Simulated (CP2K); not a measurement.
# GeHOF2 (SMILES [OH][Ge]([F])[F]), step by step

We compute a structure relaxation (AM1), then a structure relaxation, then a band of images between two shapes (AM1) of GeHOF2. 

Program for the calculation: CP2K 2026.2.

## Step 1: The system as given

GeHOF2 has 5 atoms, charge 0, and is taken as a doublet. As SMILES, `[OH][Ge]([F])[F]`. Geometry: a GFN2-xTB relaxation, a rough one for these elements and not checked as a minimum. This is one conformer, not always the lowest. The run starts from this shape.

Bond lengths: O1–Ge2 1.765 Å, Ge2–F3 1.812 Å, Ge2–F4 1.856 Å, O1–H5 0.958 Å. Angles: O1–Ge2–F3 100.2°, O1–Ge2–F4 102.7°, F3–Ge2–F4 103.9°, Ge2–O1–H5 118.5°.

## Step 2: A structure relaxation at AM1 (run 1)

Contents of molecule.xyz:

```xyz
5

O      0.054440     1.187970    -0.077200
Ge    -0.190380    -0.407690     0.636000
F      1.531590    -0.916850     0.878350
F     -0.755000    -1.419840    -0.813090
H     -0.640660     1.556410    -0.624070
```

Contents of mol.inp:

```
&FORCE_EVAL
  METHOD QS
  &DFT
    CHARGE 0
    MULTIPLICITY 2
    UKS T
    &QS
      METHOD AM1
      EPS_DEFAULT 1.0E-10
      &SE
        &COULOMB
          CUTOFF [angstrom] 50
          RC_RANGE [angstrom] 0
        &END COULOMB
        &EXCHANGE
          CUTOFF [angstrom] 50
          RC_RANGE [angstrom] 0
        &END EXCHANGE
      &END SE
    &END QS
    &POISSON
      PERIODIC NONE
      POISSON_SOLVER ANALYTIC
    &END POISSON
    &SCF
      SCF_GUESS ATOMIC
      EPS_SCF 1.0E-06
      MAX_SCF 80
      ADDED_MOS 8
      &DIAGONALIZATION
        ALGORITHM STANDARD
      &END DIAGONALIZATION
      &MIXING
        METHOD DIRECT_P_MIXING
        ALPHA 0.4
      &END MIXING
    &END SCF
    &PRINT
      &MOMENTS
        PERIODIC F
        REFERENCE COM
        MAX_MOMENT 1
      &END MOMENTS
      &MULLIKEN OFF
      &END MULLIKEN
      &HIRSHFELD OFF
      &END HIRSHFELD
    &END PRINT
  &END DFT
  &SUBSYS
    &CELL
      ABC [angstrom] 14.3 15 13.7
      PERIODIC NONE
    &END CELL
    &TOPOLOGY
      COORD_FILE_NAME molecule.xyz
      COORD_FILE_FORMAT XYZ
      &CENTER_COORDINATES
      &END CENTER_COORDINATES
    &END TOPOLOGY
  &END SUBSYS
&END FORCE_EVAL

&MOTION
  &GEO_OPT
    OPTIMIZER LBFGS
    MAX_ITER 100
    MAX_FORCE 4.5E-04
    RMS_FORCE 3.0E-04
  &END GEO_OPT
  &PRINT
    &TRAJECTORY
      &EACH
        GEO_OPT 1
      &END EACH
    &END TRAJECTORY
    &FORCES ON
      &EACH
        GEO_OPT 1
      &END EACH
    &END FORCES
    &RESTART OFF
    &END RESTART
    &RESTART_HISTORY OFF
    &END RESTART_HISTORY
  &END PRINT
&END MOTION

&GLOBAL
  PROJECT mol
  RUN_TYPE GEO_OPT
  PRINT_LEVEL LOW
&END GLOBAL
```

On the command line:

```
OMP_NUM_THREADS=1 cp2k.psmp mol.inp > mol.out
```

The log of the run:

```text
CP2K| version string:                                       CP2K version 2026.2
 CP2K| Input file name                                                   mol.inp

 GLOBAL| Basis set file name                                           BASIS_SET
 GLOBAL| Potential file name                                           POTENTIAL
 GLOBAL| Coordinate file name                                       molecule.xyz
 GLOBAL| Method name                                                        CP2K
 GLOBAL| Project name                                                        mol
 GLOBAL| Run type                                                        GEO_OPT
 GLOBAL| FFT library                                                       FFTW3
 GLOBAL| Diagonalization library                                       ScaLAPACK
 GLOBAL| Global print level                                                  LOW
 GLOBAL| Total number of message passing processes                             1
 GLOBAL| Number of threads for this process                                    1
 GLOBAL| CPU model name                                                  UNKNOWN

 GENERATE|  Preliminary Number of Bonds generated:                             0
 GENERATE|  Achieved consistency in connectivity generation.

                                   2008 - 2015

 SEMIEMPIRICAL|                             Coulomb Integral cutoff/taper values
 SEMIEMPIRICAL| Cutoff [a.u.]                                             94.486
 SEMIEMPIRICAL| Taper  [a.u.]                                             94.486
 SEMIEMPIRICAL| Range  [a.u.]                                              0.000

 SEMIEMPIRICAL|                            Exchange Integral cutoff/taper values
 SEMIEMPIRICAL| Cutoff [a.u.]                                             94.486
 SEMIEMPIRICAL| Taper  [a.u.]                                             94.486
 SEMIEMPIRICAL| Range  [a.u.]                                              0.000

 *** WARNING in qs_environment.F:2191 :: More ADDED_MOs requested for beta ***
 *** spin than available.                                                  ***

 *** WARNING in qs_environment.F:2210 :: More added MOs requested than     ***
 *** available. The full set of unoccupied MOs will be used. Use           ***
 *** 'ADDED_MOS -1' to always use all available MOs and to get rid of this ***
 *** warning.                                                              ***

 TOTAL NUMBERS AND MAXIMUM NUMBERS

  Total number of            - Atomic kinds:                                   4
                             - Atoms:                                          5
                             - Shell sets:                                     9
                             - Shells:                                         9
                             - Primitive Cartesian functions:                 54
                             - Cartesian basis functions:                     17
                             - Spherical basis functions:                     17

  Maximum angular momentum of the orbital basis functions:                     1

 SCF PARAMETERS         Density guess:                                    ATOMIC
                        --------------------------------------------------------
                        max_scf:                                              80
                        max_scf_history:                                       0
                        max_diis:                                              4
                        --------------------------------------------------------
                        eps_scf:                                        1.00E-06
                        eps_scf_history:                                0.00E+00
                        eps_diis:                                       1.00E-01
                        eps_eigval:                                     1.00E-05
                        --------------------------------------------------------
                        level_shift [a.u.]:                             0.000000
                        added MOs                                         4    5
                        --------------------------------------------------------
                        Mixing method:                           DIRECT_P_MIXING
                        --------------------------------------------------------
                        No outer SCF

 *******************************************************************************
 ***                     STARTING GEOMETRY OPTIMIZATION                      ***
 ***                                 L-BFGS                                  ***
 *******************************************************************************

 L-BFGS| RUNNING THE L-BFGS-B CODE
 L-BFGS| Machine precision = 2.220D-16

 L-BFGS| N =           15    M =            5
 L-BFGS| This problem is unconstrained.

 L-BFGS| At X0         0 variables are exactly at the bounds

 --------------------------
 OPTIMIZATION STEP:      1
 --------------------------

 Extrapolation method: initial_guess

 Spin 1

 Number of electrons:                                                         13
 Number of occupied orbitals:                                                 13
 Number of molecular orbitals:                                                17

 Spin 2

 Number of electrons:                                                         12
 Number of occupied orbitals:                                                 12
 Number of molecular orbitals:                                                17

[... 36 lines left out ...]
 SE_DIPOLE| Dipole type                                             non-periodic
[... 108 lines left out ...]
  *** SCF run converged in    15 steps ***
[... 38 lines left out ...]
 OPT| Maximum gradient is converged                                           NO
[... 75 lines left out ...]
 OPT| Maximum step size is converged                                          NO
[... 65 lines left out ...]
 SE_DIPOLE| Moment [Debye]          3.05247122       0.26098684      -1.81464826
[... 75 lines left out ...]
  Total energy [eV]:                                        -1389.36167059014724
[... 34 lines left out ...]
 OPT| Convergence limit for RMS gradient                            0.0003000000
[... 74 lines left out ...]
 OPT| Convergence limit for RMS step size                           0.0015000000
[... 64 lines left out ...]
 SE_DIPOLE| Derivative [a.u.]       0.00000000       0.00000000       0.00000000
[... 79 lines left out ...]
  Heat of formation [kcal/mol]:                              -189.85289819771606
[... 64 lines left out ...]
 OPT| Total energy [hartree]                                      -51.0588777222
[... 70 lines left out ...]
 SE_DIPOLE| Dipole type                                             non-periodic
[... 57 lines left out ...]
  Step     Update method      Time    Convergence         Total energy    Change
[... 50 lines left out ...]
 OPT| Convergence limit for maximum gradient                        0.0004500000
[... 74 lines left out ...]
 OPT| Convergence limit for maximum step size                       0.0030000000
[... 65 lines left out ...]
 SE_DIPOLE| Moment [a.u.]           1.14046227       0.06939553      -0.71874781
[... 70 lines left out ...]
  *** SCF run converged in    11 steps ***
[... 38 lines left out ...]
 OPT| Maximum gradient is converged                                           NO
[... 75 lines left out ...]
 OPT| Maximum step size is converged                                          NO
[... 67 lines left out ...]
 SE_DIPOLE| Moment [Debye]          2.62413375       0.33672348      -1.76216903
[... 77 lines left out ...]
  Total energy [eV]:                                        -1389.40297920904823
[... 34 lines left out ...]
 OPT| Convergence limit for RMS gradient                            0.0003000000
[... 82 lines left out ...]
  Total energy [eV]:                                        -1389.40837817381885
[... 60 lines left out ...]
 SE_DIPOLE| Derivative [a.u.]       0.00000000       0.00000000       0.00000000
[... 79 lines left out ...]
  Heat of formation [kcal/mol]:                              -190.68382364252173
[... 32 lines left out ...]
 OPT| RMS gradient is converged                                               NO
[... 75 lines left out ...]
 OPT| RMS step size is converged                                              NO
[... 73 lines left out ...]
 OPT| Total energy [hartree]                                      -51.0601824791
[... 72 lines left out ...]
 SE_DIPOLE| Dipole type                                             non-periodic
[... 57 lines left out ...]
  Step     Update method      Time    Convergence         Total energy    Change
[... 52 lines left out ...]
 OPT| Convergence limit for maximum gradient                        0.0004500000
[... 95 lines left out ...]
  *** SCF run converged in    10 steps ***
[... 38 lines left out ...]
 OPT| Maximum gradient is converged                                           NO
[... 74 lines left out ...]
 OPT| Maximum step size is converged                                          NO
[... 64 lines left out ...]
 SE_DIPOLE| Moment [Debye]          2.01107023       0.78872851      -1.69407585
[... 74 lines left out ...]
  Total energy [eV]:                                        -1389.42260670144606
[... 34 lines left out ...]
 OPT| Convergence limit for RMS gradient                            0.0003000000
[... 75 lines left out ...]
 OPT| Convergence limit for RMS step size                           0.0015000000
[... 65 lines left out ...]
 SE_DIPOLE| Derivative [a.u.]       0.00000000       0.00000000       0.00000000
[... 72 lines left out ...]
 OPT| RMS step size is converged                                              NO
[... 71 lines left out ...]
 OPT| Total energy [hartree]                                      -51.0603938939
[... 69 lines left out ...]
 SE_DIPOLE| Dipole type                                             non-periodic
[... 57 lines left out ...]
  Step     Update method      Time    Convergence         Total energy    Change
[... 12 lines left out ...]
  *** SCF run converged in    10 steps ***

  Core-core repulsion energy [eV]:                           1390.92810412443623
  Core Hamiltonian energy [eV]:                             -2383.55319541637436
  Two-electron integral energy [eV]:                         -793.59799935118861
  Electronic energy [eV]:                                   -2780.35219509196850

  Total energy [eV]:                                        -1389.42409096753249

  Atomic reference energy [eV]:                              1381.14705561012852
  Heat of formation [kcal/mol]:                              -190.87298488856112

 SE_DIPOLE| Dipole type                                             non-periodic
 SE_DIPOLE| Moment [a.u.]           0.75988365       0.32216543      -0.66320441
 SE_DIPOLE| Moment [Debye]          1.93143140       0.81886276      -1.68569731
 SE_DIPOLE| Derivative [a.u.]       0.00000000       0.00000000       0.00000000

 ENERGY| Total FORCE_EVAL ( QS ) energy [hartree]            -51.060398041195910

 L-BFGS| At iterate   34    f= -5.10604D+01    |proj g|=  3.54634D-04

 OPT| **************************************************************************
 OPT| Step number                                                             34
 OPT| Optimization method                                                  LBFGS
 OPT| Total energy [hartree]                                      -51.0603980412
 OPT| Effective energy change [hartree]                            -0.0000012187
 OPT| Decrease in energy                                                     YES
 OPT| Used time [s]                                                        0.025
 OPT|
 OPT| Maximum step size                                             0.0014244743
 OPT| Convergence limit for maximum step size                       0.0030000000
 OPT| Maximum step size is converged                                         YES
 OPT|
 OPT| RMS step size                                                 0.0008435588
 OPT| Convergence limit for RMS step size                           0.0015000000
 OPT| RMS step size is converged                                             YES
 OPT|
 OPT| Maximum gradient                                              0.0003546340
 OPT| Convergence limit for maximum gradient                        0.0004500000
 OPT| Maximum gradient is converged                                          YES
 OPT|
 OPT| RMS gradient                                                  0.0001969399
 OPT| Convergence limit for RMS gradient                            0.0003000000
 OPT| RMS gradient is converged                                              YES
 OPT| **************************************************************************
 OPT| Estimated peak process memory after this step [MiB]                    139

 *******************************************************************************
 ***                    GEOMETRY OPTIMIZATION COMPLETED                      ***
 *******************************************************************************

 write_final_structure: Optimization converged, writing XYZ file gladly:
  mol-FINAL-1_34.xyz

 write_final_structure: Optimization converged, writing CIF file gladly:
  mol-FINAL-1_34.cif

 write_final_structure: Done!

                    Reevaluating energy at the minimum

 Extrapolation method: ASPC

 Spin 1

 Number of electrons:                                                         13
 Number of occupied orbitals:                                                 13
 Number of molecular orbitals:                                                17

 Spin 2

 Number of electrons:                                                         12
 Number of occupied orbitals:                                                 12
 Number of molecular orbitals:                                                17

 Number of orbital functions:                                                 17
 Number of independent orbital functions:                                     17

 SCF WAVEFUNCTION OPTIMIZATION

  Step     Update method      Time    Convergence         Total energy    Change
  ------------------------------------------------------------------------------
     1 P_Mix/Diag. 0.40E+00    0.0     0.00000019       -51.0603980412 -5.11E+01

  *** SCF run converged in     1 steps ***

  Core-core repulsion energy [eV]:                           1390.92810412443623
  Core Hamiltonian energy [eV]:                             -2383.55319250373577
  Two-electron integral energy [eV]:                         -793.59800517647454
  Electronic energy [eV]:                                   -2780.35219509197304

  Total energy [eV]:                                        -1389.42409096753704

  Atomic reference energy [eV]:                              1381.14705561012852
  Heat of formation [kcal/mol]:                              -190.87298488866813

 SE_DIPOLE| Dipole type                                             non-periodic
 SE_DIPOLE| Moment [a.u.]           0.75988366       0.32216534      -0.66320435
 SE_DIPOLE| Moment [Debye]          1.93143143       0.81886254      -1.68569715
 SE_DIPOLE| Derivative [a.u.]       0.00000000       0.00000000       0.00000000

 ENERGY| Total FORCE_EVAL ( QS ) energy [hartree]            -51.060398041195910

 MEMORY| Estimated peak process memory [MiB]                                 139

 -------------------------------------------------------------------------------
 -                                                                             -
 -                                T I M I N G                                  -
 -                                                                             -
 -------------------------------------------------------------------------------
 SUBROUTINE                       CALLS  ASD         SELF TIME        TOTAL TIME
                                MAXIMUM       AVERAGE  MAXIMUM  AVERAGE  MAXIMUM
 CP2K                                 1  1.0    0.002    0.002    1.157    1.157
 cp_geo_opt                           1  2.0    0.000    0.000    1.149    1.149
 geoopt_lbfgs                         1  3.0    0.001    0.001    1.149    1.149
 cp_opt_gopt_step                    34  4.0    0.005    0.005    1.142    1.142
 cp_eval_at                          41  5.0    0.005    0.005    1.136    1.136
 qs_forces                           40  6.0    0.003    0.003    1.125    1.125
 qs_energies                         41  7.0    0.001    0.001    1.076    1.076
 scf_env_do_scf                      41  8.0    0.001    0.001    0.974    0.974
 scf_env_do_scf_inner_loop          456  9.0    0.021    0.021    0.973    0.973
 qs_scf_new_mos                     456 10.0    0.005    0.005    0.717    0.717
 calculate_dm_sparse                992 11.0    0.003    0.003    0.519    0.519
 cp_dbcsr_plus_fm_fm_t              992 12.0    0.008    0.008    0.513    0.513
 dbcsr_multiply_generic             992 13.0    0.022    0.022    0.387    0.387
 rebuild_ks_matrix                  496 10.8    0.001    0.001    0.209    0.209
 build_se_fock_matrix               496 11.8    0.004    0.004    0.208    0.208
 -------------------------------------------------------------------------------

 -------------------------------------------------------------------------------
```

Run time: 1.4 s. Hardware: 1 thread of Arm Neoverse V1, shared host.

Step by step:

```csv
step,energy from the first frame kept (eV),largest force (eV/Å)
1,0.0000,1.4659
3,-0.0548,0.3900
5,-0.0711,0.3512
7,-0.0821,0.2164
9,-0.0882,0.2691
11,-0.0935,0.2912
13,-0.0985,0.1519
15,-0.1023,0.5133
17,-0.1062,0.1662
19,-0.1121,0.1270
21,-0.1152,0.2257
23,-0.1176,0.1363
25,-0.1205,0.1816
27,-0.1215,0.0461
29,-0.1220,0.0723
31,-0.1229,0.1117
33,-0.1234,0.0231
35,-0.1234,0.0217
```

After the run. Bond lengths: O1–Ge2 1.857 Å, Ge2–F3 1.695 Å, Ge2–F4 1.697 Å, O1–H5 0.949 Å. Angles: O1–Ge2–F3 104.7°, O1–Ge2–F4 101.5°, F3–Ge2–F4 102.6°, Ge2–O1–H5 108.9°.

(Part 1 of 3 ends here.)
